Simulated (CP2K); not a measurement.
# C3H6GaN (SMILES C1#[N+][GaH2-][CH2]C1) at PM6

What is the energy difference between two shapes of C3H6GaN at PM6? 

The calculation is run with CP2K 2026.2.

2 further runs of the same task are left out: 1 that didn't finish, 1 set aside as unsound or not needed.

## (1) The system as given

The species is C3H6GaN (11 atoms), meant as a singlet with charge 0. SMILES: `C1#[N+][GaH2-][CH2]C1`. The shape comes from GFN2-xTB, which is rough for such elements, and wasn't checked as a minimum. This is one conformer, not always the lowest.

Bond lengths: C1–N2 1.159 Å, N2–Ga3 2.232 Å, Ga3–C4 2.092 Å, C1–C5 1.426 Å, C4–C5 1.565 Å, Ga3–H6 1.549 Å, Ga3–H7 1.548 Å, C4–H8 1.096 Å, C4–H9 1.096 Å, C5–H10 1.092 Å, C5–H11 1.092 Å. Some angles: C1–N2–Ga3 83.0°, N2–C1–C5 164.4°, N2–Ga3–C4 89.3°, Ga3–C4–C5 104.6°, C1–C5–C4 98.7°, N2–Ga3–H6 98.2°, N2–Ga3–H7 98.0°, C4–Ga3–H6 119.7°, C4–Ga3–H7 119.8°, Ga3–C4–H8 113.9°.

## (2) Energy and forces at PM6

qs.inp reads:

```
&GLOBAL
  PROJECT_NAME qs
  RUN_TYPE ENERGY_FORCE
  PRINT_LEVEL MEDIUM
&END GLOBAL

&FORCE_EVAL
  METHOD Quickstep
  &DFT
    &QS
      METHOD PM6
      EPS_DEFAULT 1.0E-10
      &SE
        &COULOMB
          CUTOFF [angstrom] 50
          RC_RANGE [angstrom] 0
        &END COULOMB
        &EXCHANGE
          CUTOFF [angstrom] 50
          RC_RANGE [angstrom] 0
        &END EXCHANGE
      &END SE
    &END QS
    &POISSON
      PERIODIC NONE
      POISSON_SOLVER ANALYTIC
    &END POISSON
    &SCF
      SCF_GUESS ATOMIC
      EPS_SCF 1.0E-06
      MAX_SCF 30
      &OT
        MINIMIZER DIIS
        PRECONDITIONER FULL_ALL
      &END OT
      &OUTER_SCF
        EPS_SCF 1.0E-06
        MAX_SCF 8
      &END OUTER_SCF
    &END SCF
    ! extra output
    &PRINT
      &MOMENTS
        PERIODIC F
        REFERENCE COM
        MAX_MOMENT 1
      &END MOMENTS
      &MO_CUBES
        NLUMO 5
        NHOMO -1
        WRITE_CUBE F
      &END MO_CUBES
      &HIRSHFELD OFF
      &END HIRSHFELD
    &END PRINT
  &END DFT
  ! atoms, cell and kinds
  &SUBSYS
    ! vacuum box
    &CELL
      ABC 13.7 14.8 13.6
      PERIODIC NONE
    &END CELL
    &COORD
      C      8.015810     6.794305     6.088810
      N      8.704590     7.709945     6.262170
      Ga     6.855980     8.589455     7.151950
      C      5.833110     6.818765     6.712720
      C      6.907010     5.898735     6.043260
      H      7.393220     8.830145     8.584510
      H      6.723530     9.809585     6.208950
      H      4.995410     6.949765     6.018540
      H      5.426310     6.307735     7.593000
      H      7.111720     4.990415     6.613360
      H      6.661370     5.625145     5.015490
    &END COORD
  &END SUBSYS
  ! extra output
  &PRINT
    &FORCES ON
    &END FORCES
  &END PRINT
&END FORCE_EVAL
```

Started as:

```sh
$ OMP_NUM_THREADS=1 cp2k.psmp qs.inp > qs.out
```

Log:

```text
CP2K| version string:                                       CP2K version 2026.2
[...]
 GLOBAL| Method name                                                        CP2K
[...]
 GLOBAL| Run type                                                   ENERGY_FORCE
[...]
                             - Atoms:                                         11
[...]
                             - Spherical basis functions:                     26
[...]
 Number of electrons:                                                         26
[...]
     1 OT DIIS     0.15E+00    0.0     0.35363933       -19.2764649994 -1.93E+01
[...]
     9 OT DIIS     0.15E+00    0.0     0.00000040       -25.2416421010 -1.94E-10
  *** SCF run converged in     9 steps ***
  Core-core repulsion energy [eV]:                           1763.15432999412201
  Core Hamiltonian energy [eV]:                             -1075.92326948403206
  Two-electron integral energy [eV]:                        -2748.18214577822482
  Electronic energy [eV]:                                   -2450.01434237314425
  Total energy [eV]:                                         -686.86001237902246
  Atomic reference energy [eV]:                               688.74831792282316
  Heat of formation [kcal/mol]:                                43.54536376414629
[...]
 SE_DIPOLE| Moment [Debye]          1.12704134       3.23915690       0.98825239
 SE_DIPOLE| Derivative [a.u.]       0.00000000       0.00000000       0.00000000
 *** WARNING in qs_scf_post_se.F:140 :: Printing of MO cube files not ***
 *** implemented for Semi-Empirical method.                           ***
 ENERGY| Total FORCE_EVAL ( QS ) energy [hartree]            -25.241642100968484
 FORCES| Atomic forces [hartree/bohr]
 FORCES|   Atom     x               y               z               |f|
 FORCES|      1  1.58134831E-04 -1.00693219E-02 -4.19517226E-03   1.09094326E-02
 FORCES|      2  4.11728462E-02  2.59663229E-02 -1.21050513E-03   4.86920785E-02
 FORCES|      3 -1.66009222E-02  1.60499811E-02  1.16942789E-02   2.58833667E-02
 FORCES|      4  8.26367874E-03  1.09742102E-03 -1.70800939E-03   8.50940746E-03
 FORCES|      5 -1.26772760E-02  2.49670522E-03  4.68801168E-03   1.37449742E-02
 FORCES|      6 -8.27857709E-03 -8.58387724E-03 -1.92838550E-02   2.26734393E-02
 FORCES|      7 -2.40093817E-04 -2.02743164E-02  9.43702850E-03   2.23643256E-02
 FORCES|      8 -1.88653676E-03  5.91128125E-03  1.60826176E-04   6.20710335E-03
 FORCES|      9 -5.26378252E-04  4.23682381E-03  4.49482078E-03   6.19928737E-03
 FORCES|     10 -2.96732799E-03 -1.09401040E-02  4.13819674E-03   1.20671282E-02
 FORCES|     11 -6.41754764E-03 -5.89091562E-03 -8.21562101E-03   1.19743156E-02
 FORCES| Sum     1.63757896E-15  3.46944695E-16 -8.32667268E-17
 FORCES| Total atomic force                                       1.67599786E-15
[...]
```

It took 0.8 s on 1 thread of Arm Neoverse N1, shared host; peak memory 0.14 GiB.

## (3) The distorted shape at the same level

job.inp reads:

```
&GLOBAL
   PROJECT job
   RUN_TYPE ENERGY_FORCE
   PRINT_LEVEL MEDIUM
&END GLOBAL

&FORCE_EVAL
   METHOD QUICKSTEP
   &DFT
      CHARGE 0
      MULTIPLICITY 1
      &QS
         METHOD PM6
         EPS_DEFAULT 1.0E-10
         &SE
            &COULOMB
               CUTOFF [angstrom] 50
               RC_RANGE [angstrom] 0
            &END COULOMB
            &EXCHANGE
               CUTOFF [angstrom] 50
               RC_RANGE [angstrom] 0
            &END EXCHANGE
         &END SE
      &END QS
      &POISSON
         PERIODIC NONE
         POISSON_SOLVER ANALYTIC
      &END POISSON
      &SCF
         SCF_GUESS ATOMIC
         EPS_SCF 1.0E-06
         MAX_SCF 30
         &OT ON
            MINIMIZER DIIS
            PRECONDITIONER FULL_ALL
         &END OT
         &OUTER_SCF
            EPS_SCF 1.0E-06
            MAX_SCF 8
         &END OUTER_SCF
      &END SCF
      # extra output
      &PRINT
         &MOMENTS
            PERIODIC F
            REFERENCE COM
            MAX_MOMENT 1
         &END MOMENTS
         &MO_CUBES
            NLUMO 5
            NHOMO -1
            WRITE_CUBE F
         &END MO_CUBES
         &HIRSHFELD OFF
         &END HIRSHFELD
      &END PRINT
   &END DFT
   &SUBSYS
      &CELL
         ABC [angstrom] 13.7 14.8 13.6
         PERIODIC NONE
      &END CELL
      &COORD
         C      8.015217     6.781709     6.083908
         N      8.705871     7.691196     6.288440
         Ga     6.893222     8.575170     7.177516
         C      5.822767     6.830790     6.743176
         C      6.907103     5.913762     6.038160
         H      7.415760     8.794142     8.590356
         H      6.729893     9.801672     6.221758
         H      4.994129     6.926156     6.014328
         H      5.436965     6.298152     7.608780
         H      7.100480     4.998328     6.602581
         H      6.678551     5.567924     5.009643
      &END COORD
   &END SUBSYS
   # extra output
   &PRINT
      &FORCES ON
      &END FORCES
   &END PRINT
&END FORCE_EVAL
```

Started as:

```sh
$ OMP_NUM_THREADS=1 cp2k.psmp job.inp > job.out
```

Log:

```text
CP2K| version string:                                       CP2K version 2026.2
[...]
 GLOBAL| Method name                                                        CP2K
[...]
 GLOBAL| Run type                                                   ENERGY_FORCE
[...]
                             - Atoms:                                         11
[...]
                             - Spherical basis functions:                     26
[...]
 Number of electrons:                                                         26
[...]
     1 OT DIIS     0.15E+00    0.0     0.35209370       -19.2816526556 -1.93E+01
[...]
     9 OT DIIS     0.15E+00    0.0     0.00000040       -25.2384160038 -2.00E-10
  *** SCF run converged in     9 steps ***
  Core-core repulsion energy [eV]:                           1763.43673098533486
  Core Hamiltonian energy [eV]:                             -1075.76941010593691
  Two-electron integral energy [eV]:                        -2748.87909337874362
  Electronic energy [eV]:                                   -2450.20895679530895
  Total energy [eV]:                                         -686.77222580997386
  Atomic reference energy [eV]:                               688.74831792282316
  Heat of formation [kcal/mol]:                                45.56977029908474
[...]
 SE_DIPOLE| Moment [Debye]          1.08239930       3.38115583       1.13299753
 SE_DIPOLE| Derivative [a.u.]       0.00000000       0.00000000       0.00000000
 *** WARNING in qs_scf_post_se.F:140 :: Printing of MO cube files not ***
 *** implemented for Semi-Empirical method.                           ***
 ENERGY| Total FORCE_EVAL ( QS ) energy [hartree]            -25.238416003776450
 FORCES| Atomic forces [hartree/bohr]
 FORCES|   Atom     x               y               z               |f|
 FORCES|      1  6.30373554E-03 -1.19986500E-03 -3.76160471E-03   7.43817368E-03
 FORCES|      2  4.34146925E-02  2.56434163E-02 -1.80955544E-03   5.04548791E-02
 FORCES|      3 -2.56766763E-02  1.99507982E-02  1.45554931E-03   3.25491118E-02
 FORCES|      4  1.56311766E-02 -4.50296735E-03 -1.88100556E-02   2.48682245E-02
 FORCES|      5 -2.45037235E-02 -1.30439523E-02  1.63847292E-03   2.78075844E-02
 FORCES|      6 -4.83097279E-03 -6.55746324E-03 -1.13999931E-02   1.40106554E-02
 FORCES|      7  1.51327578E-03 -2.36698013E-02  1.30579209E-02   2.70750585E-02
 FORCES|      8  6.77662035E-04  8.84647856E-03  6.47149905E-03   1.09817899E-02
 FORCES|      9 -2.33406809E-03  3.55977816E-03  6.94842341E-03   8.14864911E-03
 FORCES|     10 -2.60284332E-03 -1.12973604E-02  6.39758149E-03   1.32413819E-02
 FORCES|     11 -7.59225848E-03  2.27093837E-03 -1.88238178E-04   7.92685206E-03
 FORCES| Sum    -6.31439345E-16  4.51028104E-16  4.16333634E-17
 FORCES| Total atomic force                                       7.77094160E-16
[...]
```

Run time: 0.84 s. Hardware: 1 thread of Arm Neoverse N1, shared host; peak memory 0.14 GiB.

## (4) Results

At PM6:

| quantity | value |
| --- | --- |
| first shape: total energy | -25.24164 Eh |
| first shape: dipole moment | 3.57 D |
| first shape: heat of formation at this unrelaxed shape | 43.5 kcal/mol |
| first shape: largest force on an atom | 2.504 eV/Å |
| distorted shape: total energy | -25.23842 Eh |
| distorted shape: dipole moment | 3.73 D |
| distorted shape: heat of formation at this unrelaxed shape | 45.6 kcal/mol |
| distorted shape: largest force on an atom | 2.594 eV/Å |
| energy change with the atoms displaced | 0.088 eV |

What this shows: With the atoms displaced the energy rises by 0.09 eV (8.5 kJ/mol). The first shape isn't relaxed at this level, so the change isn't measured from a minimum. The largest force (first shape) is 2.50 eV/Å: the shape isn't a stationary point for this species at this level.
